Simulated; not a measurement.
# NbRh: one candidate structure, part 2 of 4

Where does NbRh go from the start given, hexagonal BN type (P6_3/mmc, No. 194)?

DFT PBE, scalar-relativistic, plane waves, PAW.

## (3) Coarse relaxation

input.yaml reads:

```yaml
crystal:
  lattice:
    - [3.1689943594, 0.0, 0.0]
    - [-1.5844971798, 2.7444296197, 0.0]
    - [0.0, 0.0, 8.4302616461]
  atoms:
    - { symbol: Nb, position: [0.3333333333, 0.6666666667, 0.25] }
    - { symbol: Nb, position: [0.6666666667, 0.3333333333, 0.75] }
    - { symbol: Rh, position: [0.3333333333, 0.6666666667, 0.75] }
    - { symbol: Rh, position: [0.6666666667, 0.3333333333, 0.25] }
basis:
  ecutwfc: 420
kpoints:
  mp_grid: { grid: [6, 6, 2] }
hamiltonian:
  xc: pbe
scf:
  occupations: { method: gaussian, width: 0.1 }
  lower_state_search: "off"
output:
  forces: true
  stress: true
  eigenvalues: true
relax:
  adjacent_minimum: "off"
  f_tol: 0.04
  max_steps: 70
  cell: { stress_tol: 0.4 }
```

Launch:

```console
> dft run input.yaml --threads 1 --pin off --max-ram 2560MiB --backend cpu --events-out ev --progress --plain --runs-dir out
```

The program printed:

```text
Warning: RAYON_NUM_THREADS=1 ignored (pool sized by the plan → 1); use --threads N
Engine: dft, aarch64-unknown-linux-gnu
Pseudopotentials: kind: paw
Pseudopotential: Nb, paw, valence charge 13, recommended cutoff 420 eV (normal), Nb.paw
Pseudopotential: Rh, paw, valence charge 17, recommended cutoff 420 eV (normal), Rh.paw
Functional definition: PBE
  parameter kappa = 0.804
  parameter beta = 0.06672455060314922
  exchange = pbe_x(kappa = kappa, mu = beta*pi^2/3)
  correlation = pbe_c(beta = beta)
Crystal: 4 atoms, lattice volume = 73.319 Å³
Basis set: ecut = 420 eV, 1421 PW (Γ), exchange–correlation on 48×48×120 points (8 copies of the dense FFT grid, shifted against one another)
Bands: 36, of which v1, the nominal top of the filled ones, is band 30 counted from 1 (29 counted from 0)
Symmetry: 24 space group operations
Space group: P63/mmc (ITA 194), of the structure as read, at distance tolerance 4.2e-5 Å
k-points: 14 of 72
Non-local potential: Nb, projectors of the file, l = 0: 3, l = 1: 2, l = 2: 2, l = 3: 1
Non-local potential: Rh, projectors of the file, l = 0: 3, l = 1: 2, l = 2: 2, l = 3: 1
PAW form: soft (Blöchl's): semilocal exchange-correlation on the pseudo side does not see the compensation charge
PAW one-centre angular grid: Nb, 590 points (default); XC on 64 Gauss nodes
PAW one-centre angular grid: Rh, 590 points (default); XC on 64 Gauss nodes
Initial density: superposition of atomic densities (neutral atoms: chi_scale 0, normalization atom), corrected by the library's trained network
Initial wavefunctions: pseudopotential atomic-orbital guess
Functional: x = pbe(κ = 0.804, μ = 0.2195149727645171), c = pbe(β = 0.06672455060314922)
SCF iter   1: F=—  HF=-21873.618797 eV  |F-HF|=—  |Δ(HF+E_count)|=         —  Δρ=3.15e-2  dr2=7.93e-1  ethr=1.77e-3  ⟨swp⟩=7.3  Hψ=2452  notcnv=0
preconditioner: auto → LDOS  [metal: Δε(μ)=0.125 eV  Ē_g=8.184 eV  σ=0.100 eV  W_gap=0.48  n_scr=24 (ndim 8)  ℏωp=22.9 eV  f_vac=0.092  D(μ)=2.17/eV (n_scr^D=12)  β→1.0]
SCF iter   2: F=—  HF=-21873.542419 eV  |F-HF|=—  |Δ(HF+E_count)|=   7.64e-2  Δρ=1.54e-2  dr2=1.66e-1  ethr=1.32e-3  ⟨swp⟩=2.5  Hψ=905  notcnv=0  defer=15
SCF iter   3: F=—  HF=-21873.508335 eV  |F-HF|=—  |Δ(HF+E_count)|=   3.41e-2  Δρ=3.43e-3  dr2=6.97e-3  ethr=2.77e-4  ⟨swp⟩=2.5  Hψ=914  notcnv=0  defer=15
SCF iter   4: F=—  HF=-21873.508541 eV  |F-HF|=—  |Δ(HF+E_count)|=   2.05e-4  Δρ=5.47e-4  dr2=1.50e-4  ethr=1.16e-5  ⟨swp⟩=2.0  Hψ=760  notcnv=0  defer=14
SCF iter   5: F=—  HF=-21873.508652 eV  |F-HF|=—  |Δ(HF+E_count)|=   1.11e-4  Δρ=1.09e-4  dr2=4.18e-6  ethr=2.50e-7  ⟨swp⟩=2.0  Hψ=737  notcnv=0  defer=14
SCF iter   6: F=—  HF=-21873.508642 eV  |F-HF|=—  |Δ(HF+E_count)|=   1.02e-5  Δρ=1.96e-5  dr2=1.37e-7  ethr=6.96e-9  ⟨swp⟩=2.0  Hψ=793  notcnv=0  defer=13
SCF iter   7: F=-21873.508642 eV  HF=-21873.508642 eV  |F-HF|=3.35e-10  |Δ(HF+E_count)|=   1.25e-7  Δρ=3.78e-6  dr2=3.80e-9  ethr=1.67e-10  ⟨swp⟩=8.7  Hψ=2027  notcnv=0
SCF 1 converged in 7 iterations: F = -21873.508642 eV  dr2 = 3.80e-9
relax step   1: F+E_penalty+E_count = -21873.50864188 eV  Δ(F+E_penalty+E_count) = +0.000e0 eV  max|allowed force component| = 8.697e-16 eV/Å  Δτ_max = 0.0000 Å  P = +217.482 GPa  Ω = 73.319 Å³  (7 SCF iters, dr2 threshold 1.00e-7 eV, accepted)
Crystal: 4 atoms, lattice volume = 80.561 Å³
Basis set: ecut = 420 eV, 1577 PW (Γ), exchange–correlation on 48×48×120 points (8 copies of the dense FFT grid, shifted against one another)
Initial density: handed on by an earlier stage of this run
Initial wavefunctions: those handed on with the density
iter 1 solved again at ethr=5.47e-4 eV; its pass at ethr=3.10e-3 eV (dr2=3.28e-1 eV) is discarded
SCF iter   1: F=—  HF=-21885.689100 eV  |F-HF|=—  |Δ(HF+E_count)|=         —  Δρ=1.69e-2  dr2=3.24e-1  ethr=5.47e-4  ⟨swp⟩=1.1  Hψ=2706  notcnv=0
preconditioner: auto → LDOS  [insulator: Δε(μ)=0.283 eV  Ē_g=7.313 eV  σ=0.100 eV  W_gap=0.52  n_scr=24 (ndim 8)  ℏωp=21.9 eV  f_vac=0.046  D(μ)=0.36/eV (n_scr^D=2)  ε∞_Penn≈10.0  β→1.0]
SCF iter   2: F=—  HF=-21885.650522 eV  |F-HF|=—  |Δ(HF+E_count)|=   3.86e-2  Δρ=1.20e-2  dr2=1.70e-1  ethr=5.41e-4  ⟨swp⟩=3.1  Hψ=1015  notcnv=0
SCF iter   3: F=—  HF=-21885.603075 eV  |F-HF|=—  |Δ(HF+E_count)|=   4.74e-2  Δρ=1.92e-3  dr2=3.63e-3  ethr=2.83e-4  ⟨swp⟩=2.0  Hψ=908  notcnv=0  defer=6
SCF iter   4: F=—  HF=-21885.602729 eV  |F-HF|=—  |Δ(HF+E_count)|=   3.46e-4  Δρ=1.05e-3  dr2=9.49e-4  ethr=6.05e-6  ⟨swp⟩=2.0  Hψ=723  notcnv=0  defer=6
SCF iter   5: F=—  HF=-21885.602571 eV  |F-HF|=—  |Δ(HF+E_count)|=   1.58e-4  Δρ=2.49e-4  dr2=4.89e-5  ethr=1.58e-6  ⟨swp⟩=2.0  Hψ=671  notcnv=0  defer=6
SCF iter   6: F=—  HF=-21885.602525 eV  |F-HF|=—  |Δ(HF+E_count)|=   4.51e-5  Δρ=2.63e-5  dr2=5.88e-7  ethr=8.16e-8  ⟨swp⟩=2.0  Hψ=673  notcnv=0  defer=6
SCF iter   7: F=-21885.602526 eV  HF=-21885.602526 eV  |F-HF|=1.38e-9  |Δ(HF+E_count)|=   4.33e-8  Δρ=2.93e-6  dr2=3.59e-9  ethr=6.67e-10  ⟨swp⟩=8.4  Hψ=2014  notcnv=0
the search or the solves at the SCF's close seem to have found levels that the self-consistency loop had missed (the run counts 1). By its estimate they hold under 1e-12 electrons; where the run keeps them, the occupations were computed again with them
SCF 2 converged in 7 iterations: F = -21885.602526 eV  dr2 = 3.59e-9
relax step   2: F+E_penalty+E_count = -21885.60252554 eV  Δ(F+E_penalty+E_count) = -1.209e1 eV  max|allowed force component| = 1.453e-15 eV/Å  Δτ_max = 0.0000 Å  P = +136.208 GPa  Ω = 80.561 Å³  energy of the carried Pulay correction = -8.645e-3 eV  (7 SCF iters, dr2 threshold 4.00e-7 eV, accepted)
Crystal: 4 atoms, lattice volume = 87.914 Å³
Basis set: ecut = 420 eV, 1703 PW (Γ), exchange–correlation on 48×48×120 points (8 copies of the dense FFT grid, shifted against one another)
iter 1 solved again at ethr=4.43e-4 eV; its pass at ethr=3.10e-3 eV (dr2=2.66e-1 eV) is discarded
SCF iter   1: F=—  HF=-21893.595248 eV  |F-HF|=—  |Δ(HF+E_count)|=         —  Δρ=1.39e-2  dr2=2.64e-1  ethr=4.43e-4  ⟨swp⟩=1.0  Hψ=2699  notcnv=0
preconditioner: auto → LDOS  [insulator: Δε(μ)=0.356 eV  Ē_g=6.362 eV  σ=0.100 eV  W_gap=0.69  n_scr=24 (ndim 8)  ℏωp=21.0 eV  f_vac=0.046  D(μ)=0.50/eV (n_scr^D=2)  ε∞_Penn≈11.9  β→1.0]
SCF iter   2: F=—  HF=-21893.590449 eV  |F-HF|=—  |Δ(HF+E_count)|=   4.80e-3  Δρ=1.35e-2  dr2=2.57e-1  ethr=4.40e-4  ⟨swp⟩=2.6  Hψ=989  notcnv=0
SCF iter   3: F=—  HF=-21893.531744 eV  |F-HF|=—  |Δ(HF+E_count)|=   5.87e-2  Δρ=3.79e-3  dr2=1.63e-2  ethr=4.28e-4  ⟨swp⟩=2.1  Hψ=831  notcnv=0  defer=3
SCF iter   4: F=—  HF=-21893.528857 eV  |F-HF|=—  |Δ(HF+E_count)|=   2.89e-3  Δρ=5.45e-4  dr2=1.21e-4  ethr=2.71e-5  ⟨swp⟩=2.3  Hψ=730  notcnv=0  defer=3
SCF iter   5: F=—  HF=-21893.528878 eV  |F-HF|=—  |Δ(HF+E_count)|=   2.08e-5  Δρ=7.68e-5  dr2=3.12e-6  ethr=2.02e-7  ⟨swp⟩=2.3  Hψ=789  notcnv=0  defer=3
SCF iter   6: F=-21893.528880 eV  HF=-21893.528880 eV  |F-HF|=1.15e-8  |Δ(HF+E_count)|=   2.63e-6  Δρ=1.61e-5  dr2=1.66e-7  ethr=6.67e-10  ⟨swp⟩=8.5  Hψ=2284  notcnv=0
SCF 3 converged in 6 iterations: F = -21893.528880 eV  dr2 = 1.66e-7
relax step   3: F+E_penalty+E_count = -21893.52888019 eV  Δ(F+E_penalty+E_count) = -7.926e0 eV  max|allowed force component| = 1.342e-15 eV/Å  Δτ_max = 0.0000 Å  P = +81.108 GPa  Ω = 87.914 Å³  energy of the carried Pulay correction = -1.674e-2 eV  (6 SCF iters, dr2 threshold 4.00e-7 eV, accepted)
[... from here on, the SCF cycles and remarks between the steps are left out ...]
relax step   4: F+E_penalty+E_count = -21898.43020025 eV  Δ(F+E_penalty+E_count) = -4.901e0 eV  max|allowed force component| = 8.512e-16 eV/Å  Δτ_max = 0.0000 Å  P = +45.369 GPa  Ω = 95.078 Å³  energy of the carried Pulay correction = -2.409e-2 eV  (6 SCF iters, dr2 threshold 4.00e-7 eV, accepted)
relax step   5: F+E_penalty+E_count = -21901.39345068 eV  Δ(F+E_penalty+E_count) = -2.963e0 eV  max|allowed force component| = 8.882e-16 eV/Å  Δτ_max = 0.0000 Å  P = +20.749 GPa  Ω = 100.554 Å³  energy of the carried Pulay correction = -2.969e-2 eV  (7 SCF iters, dr2 threshold 4.00e-7 eV, accepted)
relax step   6: F+E_penalty+E_count = -21902.91564565 eV  Δ(F+E_penalty+E_count) = -1.522e0 eV  max|allowed force component| = 8.974e-16 eV/Å  Δτ_max = 0.0000 Å  P = +6.211 GPa  Ω = 101.259 Å³  energy of the carried Pulay correction = -3.119e-2 eV  (6 SCF iters, dr2 threshold 4.00e-7 eV, accepted)
relax step   7: F+E_penalty+E_count = -21903.84455061 eV  Δ(F+E_penalty+E_count) = -9.289e-1 eV  max|allowed force component| = 1.203e-16 eV/Å  Δτ_max = 0.0000 Å  P = -0.229 GPa  Ω = 98.643 Å³  energy of the carried Pulay correction = -2.965e-2 eV  (7 SCF iters, dr2 threshold 4.00e-7 eV, accepted)
relax step   8: F+E_penalty+E_count = -21904.77716173 eV  Δ(F+E_penalty+E_count) = -9.326e-1 eV  max|allowed force component| = 6.476e-16 eV/Å  Δτ_max = 0.0000 Å  P = -3.344 GPa  Ω = 94.387 Å³  energy of the carried Pulay correction = -2.646e-2 eV  (7 SCF iters, dr2 threshold 4.00e-7 eV, accepted)
relax step   9: F+E_penalty+E_count = -21905.72360312 eV  Δ(F+E_penalty+E_count) = -9.464e-1 eV  max|allowed force component| = 1.018e-16 eV/Å  Δτ_max = 0.0000 Å  P = -5.112 GPa  Ω = 89.740 Å³  energy of the carried Pulay correction = -2.266e-2 eV  (7 SCF iters, dr2 threshold 4.00e-7 eV, accepted)
relax step  10: F+E_penalty+E_count = -21906.49112369 eV  Δ(F+E_penalty+E_count) = -7.675e-1 eV  max|allowed force component| = 3.608e-16 eV/Å  Δτ_max = 0.0000 Å  P = -3.275 GPa  Ω = 84.629 Å³  energy of the carried Pulay correction = -1.806e-2 eV  (6 SCF iters, dr2 threshold 4.00e-7 eV, accepted)
relax step  11: F+E_penalty+E_count = -21906.85679746 eV  Δ(F+E_penalty+E_count) = -3.657e-1 eV  max|allowed force component| = 5.736e-16 eV/Å  Δτ_max = 0.0000 Å  P = -2.415 GPa  Ω = 80.563 Å³  energy of the carried Pulay correction = -1.437e-2 eV  (7 SCF iters, dr2 threshold 4.00e-7 eV, accepted)
relax step  12: F+E_penalty+E_count = -21906.86338183 eV  Δ(F+E_penalty+E_count) = -6.584e-3 eV  max|allowed force component| = 3.469e-16 eV/Å  Δτ_max = 0.0000 Å  P = +0.316 GPa  Ω = 79.722 Å³  energy of the carried Pulay correction = -1.342e-2 eV  (6 SCF iters, dr2 threshold 4.00e-7 eV, accepted)
relax step  13: F+E_penalty+E_count = -21907.77473989 eV  Δ(F+E_penalty+E_count) = -9.114e-1 eV  max|allowed force component| = 3.007e-16 eV/Å  Δτ_max = 0.0000 Å  P = +13.722 GPa  Ω = 79.722 Å³  stress off target by 2.06e1 GPa  SCF on the basis re-selected at this cell (its energy is not comparable with the rows above)  (8 SCF iters)
relax step  14: F+E_penalty+E_count = -21908.19459201 eV  Δ(F+E_penalty+E_count) = -4.199e-1 eV  max|allowed force component| = 4.071e-16 eV/Å  Δτ_max = 0.0000 Å  P = +5.359 GPa  Ω = 83.256 Å³  energy of the carried Pulay correction = -1.664e-3 eV  (6 SCF iters, dr2 threshold 4.00e-7 eV, accepted)
relax step  15: F+E_penalty+E_count = -21908.50572867 eV  Δ(F+E_penalty+E_count) = -3.111e-1 eV  max|allowed force component| = 2.498e-16 eV/Å  Δτ_max = 0.0000 Å  P = +1.813 GPa  Ω = 85.095 Å³  energy of the carried Pulay correction = -2.931e-3 eV  (7 SCF iters, dr2 threshold 4.00e-7 eV, accepted)
relax step  16: F+E_penalty+E_count = -21908.50748445 eV  Δ(F+E_penalty+E_count) = -1.756e-3 eV  max|allowed force component| = 1.203e-16 eV/Å  Δτ_max = 0.0000 Å  P = +1.006 GPa  Ω = 85.895 Å³  energy of the carried Pulay correction = -3.535e-3 eV  (6 SCF iters, dr2 threshold 4.00e-7 eV, accepted)
relax step  17: F+E_penalty+E_count = -21908.52280123 eV  Δ(F+E_penalty+E_count) = -1.532e-2 eV  max|allowed force component| = 1.665e-16 eV/Å  Δτ_max = 0.0000 Å  P = -0.113 GPa  Ω = 86.381 Å³  energy of the carried Pulay correction = -3.817e-3 eV  (6 SCF iters, dr2 threshold 4.00e-7 eV, accepted)
Basis set: ecut = 420 eV, 1715 PW (Γ), exchange–correlation on 60×60×72 points (8 copies of the dense FFT grid, shifted against one another)
iter 1 solved again at ethr=1.42e-7 eV; its pass at ethr=3.10e-3 eV (dr2=8.53e-5 eV) is discarded
SCF iter   1: F=—  HF=-21908.518597 eV  |F-HF|=—  |Δ(HF+E_count)|=         —  Δρ=1.13e-3  dr2=3.65e-5  ethr=1.42e-7  ⟨swp⟩=3.6  Hψ=3135  notcnv=0
preconditioner: auto → LDOS  [metal: Δε(μ)=0.019 eV  Ē_g=4.125 eV  σ=0.100 eV  W_gap=0.11  n_scr=22 (ndim 8)  ℏωp=21.1 eV  f_vac=0.030  D(μ)=5.80/eV (n_scr^D=58)  β→1.0]
SCF iter   2: F=—  HF=-21908.526383 eV  |F-HF|=—  |Δ(HF+E_count)|=   7.79e-3  Δρ=6.80e-5  dr2=6.33e-6  ethr=6.09e-8  ⟨swp⟩=2.2  Hψ=712  notcnv=0
SCF iter   3: F=—  HF=-21908.526379 eV  |F-HF|=—  |Δ(HF+E_count)|=   3.92e-6  Δρ=4.52e-5  dr2=2.20e-6  ethr=1.05e-8  ⟨swp⟩=2.0  Hψ=700  notcnv=0
SCF iter   4: F=—  HF=-21908.526376 eV  |F-HF|=—  |Δ(HF+E_count)|=   2.69e-6  Δρ=1.70e-5  dr2=3.90e-7  ethr=3.67e-9  ⟨swp⟩=2.0  Hψ=644  notcnv=0
SCF iter   5: F=—  HF=-21908.526376 eV  |F-HF|=—  |Δ(HF+E_count)|=   1.15e-7  Δρ=5.62e-6  dr2=4.16e-8  ethr=6.50e-10  ⟨swp⟩=2.0  Hψ=672  notcnv=0
SCF iter   6: F=-21908.526376 eV  HF=-21908.526376 eV  |F-HF|=7.28e-11  |Δ(HF+E_count)|=   2.31e-9  Δρ=1.32e-6  dr2=1.21e-9  ethr=4.27e-12  ⟨swp⟩=3.0  Hψ=1973  notcnv=0
SCF 18 converged in 6 iterations: F = -21908.526376 eV  dr2 = 1.21e-9
relax step  18: F+E_penalty+E_count = -21908.52637610 eV  Δ(F+E_penalty+E_count) = -3.575e-3 eV  max|allowed force component| = 1.688e-16 eV/Å  Δτ_max = 0.0000 Å  P = -0.118 GPa  Ω = 86.381 Å³  stress off target by 2.13e-1 GPa  SCF on the basis re-selected at this cell (its energy is not comparable with the rows above)  (6 SCF iters)
basis re-selected at this cell: Δ(F+E_penalty+E_count) = -3.575e-3 eV, ΔP = -0.006 GPa vs the last step (what re-selecting the basis moved, of the pressure what is left beyond the Pulay correction that the steps carried, after the strain that the cell walked since its last selection, with what the two solves' SCF thresholds leave and, on support functions, any second-order correction that the steps lacked; it is no measure of the basis error at this ecutwfc). The dense FFT grid was sized anew with the basis: this SCF ran on 30×30×36 points, the steps before it on 30×30×40, so part of this shift can come from that change (see relax.cell in the input reference). This SCF's stress stands 2.13e-1 GPa from its target on what of the cell is left free (relax.cell.stress_tol is 4.00e-1 GPa) and its largest allowed force component is 1.69e-16 eV/Å (relax.f_tol is 4.00e-2 eV/Å): within both
SCF converged after 6 iterations
Free energy (F): -21908.526376 eV
Harris-Foulkes:  -21908.526376 eV  (|F-HF|=7.28e-11)
Internal energy: -21908.497336 eV  (E = F + TS)
E sigma→0 (E₀):  -21908.511856 eV
Entropy (-TS):   -0.029040 eV (-7.260 meV/atom)
Fermi energy:    13.944893 eV
--- Per-component energies (eV) ---
  E_band       = -717.967441
  E_kinetic    = 1932.279577
  E_local      = -6821.363167  (includes V_loc(G=0)·N_el)
  E_nonlocal   = 954.139063
  E_hartree    = 2477.981605
  E_xc         = -791.292524
  E_vxc        = -978.052286  (∫ρ·V_xc dr)
  E_paw        = -13322.573066  (= ΣΔE_a)
  E_vpaw       = -760.936150  (= ΣTr[D̂ρ^β])
  E_aug_tail   = 0.001778  (compensation charges beyond the density's cutoff)
  E_ewald      = -6337.670603
  E_smearing   = -0.029040  (= −TS)
  E_closure    = -0.000000  (closes the sum)
  Σ components = -21908.526376   (vs F -21908.526376, Δ=0.00e0)
--- Forces (eV/Å), atoms counted from 1 ---
  atom   1  Nb    -0.00000000     0.00000000     0.00000000
  atom   2  Nb     0.00000000    -0.00000000     0.00000000
  atom   3  Rh    -0.00000000     0.00000000     0.00000000
  atom   4  Rh     0.00000000    -0.00000000     0.00000000
  max |Σ_I F_I| component: 6.48e-17 eV/Å
--- Stress (GPa, compression-positive) ---
       -0.070738      -0.000000       0.000000
       -0.000000      -0.070738       0.000000
        0.000000       0.000000      -0.213204
  P = ⅓ Tr σ = -0.1182 GPa (-1.182 kbar)
--- Band table (eV; the first three rows and the last of 14) ---
  k-point 0: bands = ["-64.7060", "-64.7039", "-41.5028", "-41.4908", "-32.6725", "-32.6725", "-32.6616", "-32.6616", "-32.6356", "-32.6083", "-17.6498", "-17.5534", "-17.5534", "-17.5479", "-17.5165", "-17.5165", "8.0865", "9.4320", "9.6458", "9.6458", "10.4794", "11.1883", "11.3014", "11.3014", "11.4151", "11.4151", "11.8329", "11.8329", "13.4676", "13.4676", "13.7807", "13.7807", "14.4954", "15.2071", "15.2071", "16.1898"]
  k-point 1: bands = ["-64.7049", "-64.7049", "-41.4994", "-41.4994", "-32.6670", "-32.6670", "-32.6670", "-32.6670", "-32.6100", "-32.6100", "-17.6408", "-17.6408", "-17.5359", "-17.5359", "-17.5359", "-17.5359", "9.5754", "9.5754", "10.7729", "10.7729", "10.7729", "10.7729", "11.1425", "11.1425", "11.6275", "11.6275", "11.6275", "11.6275", "13.1268", "13.1268", "13.1268", "13.1268", "14.0901", "14.0901", "15.3690", "15.3690"]
  k-point 2: bands = ["-64.7058", "-64.7040", "-41.5037", "-41.4931", "-32.6733", "-32.6682", "-32.6617", "-32.6583", "-32.6339", "-32.6098", "-17.6442", "-17.5574", "-17.5543", "-17.5523", "-17.5232", "-17.5118", "8.3750", "9.5233", "9.5864", "9.6507", "10.4643", "10.7209", "10.9050", "11.1872", "11.4266", "11.5073", "11.5792", "11.9311", "13.2610", "13.6555", "14.2194", "14.3475", "14.4601", "15.2888", "16.0413", "16.1756"]
  k-point 13: bands = ["-64.7047", "-64.7047", "-41.5065", "-41.5065", "-32.6704", "-32.6704", "-32.6486", "-32.6486", "-32.6095", "-32.6095", "-17.6622", "-17.6622", "-17.5393", "-17.5393", "-17.5227", "-17.5227", "9.7288", "9.7288", "10.3121", "10.3121", "10.8255", "10.8255", "10.8417", "10.8417", "11.2165", "11.2165", "12.0973", "12.0973", "13.0548", "13.0548", "14.4727", "14.4727", "14.8433", "14.8433", "16.5732", "16.5732"]
--- Relaxed structure (16 steps of the walk, 16 accepted, 2 SCFs on fresh bases) ---
  F+E_penalty+E_count = -21908.52637610 eV   max|allowed force component| = 1.688e-16 eV/Å   (the final SCF, on the basis selected at the relaxed cell)
  cell:  # Å, volume = 86.3807 Å³
    - [4.370632076893097, 7.962731514402526e-11, 0.0]
    - [-2.185316038515508, 3.78507840914475, 0.0]
    - [0.0, 0.0, 5.221528250795459]
  atoms:
    - { symbol: Nb, position: [0.33333333333333337, 0.6666666666666667, 0.25] }
    - { symbol: Nb, position: [0.6666666666666667, 0.3333333333333333, 0.7500000000000001] }
    - { symbol: Rh, position: [0.33333333333333337, 0.6666666666666667, 0.7500000000000001] }
    - { symbol: Rh, position: [0.6666666666666667, 0.3333333333333333, 0.25] }
```

It took 41 s on 1 thread of Arm Neoverse V2, shared host; peak memory 0.36 GiB.

Relaxation path:

```csv
step,energy from step 1 (eV/cell),largest force component (eV/Å),pressure (GPa),volume (Å³)
1,0.0000,0.0000,217.48,73.32
2,-12.0939,0.0000,136.21,80.56
3,-20.0202,0.0000,81.11,87.91
4,-24.9216,0.0000,45.37,95.08
5,-27.8848,0.0000,20.75,100.55
6,-29.4070,0.0000,6.21,101.26
7,-30.3359,0.0000,-0.23,98.64
8,-31.2685,0.0000,-3.34,94.39
9,-32.2150,0.0000,-5.11,89.74
10,-32.9825,0.0000,-3.28,84.63
11,-33.3482,0.0000,-2.42,80.56
12,-33.3547,0.0000,0.32,79.72
13,-34.2661,0.0000,13.72,79.72
14,-34.6859,0.0000,5.36,83.26
15,-34.9971,0.0000,1.81,85.09
16,-34.9988,0.0000,1.01,85.90
17,-35.0142,0.0000,-0.11,86.38
18,-35.0177,0.0000,-0.12,86.38
```

Step 1 is the start. Steps 13, 18 each repeat the geometry before them on a plane-wave basis chosen anew, so the energy can jump there without any move.

|  | before | after | change |
| --- | --- | --- | --- |
| a (Å) | 3.169 | 4.371 | +37.9 % |
| b (Å) | 3.169 | 4.371 | +37.9 % |
| c (Å) | 8.430 | 5.222 | -38.1 % |
| volume (Å³/atom) | 18.33 | 21.60 | +17.8 % |
| shortest distance (Å) | 1.830 | 2.523 | +37.9 % |
| space group (0.01 Å) | P6_3/mmc | P6_3/mmc | same |

Forces and stress were held to the start's 24 operations: a distortion of lower symmetry was not tested.

(Continued in part 3 of 4.)
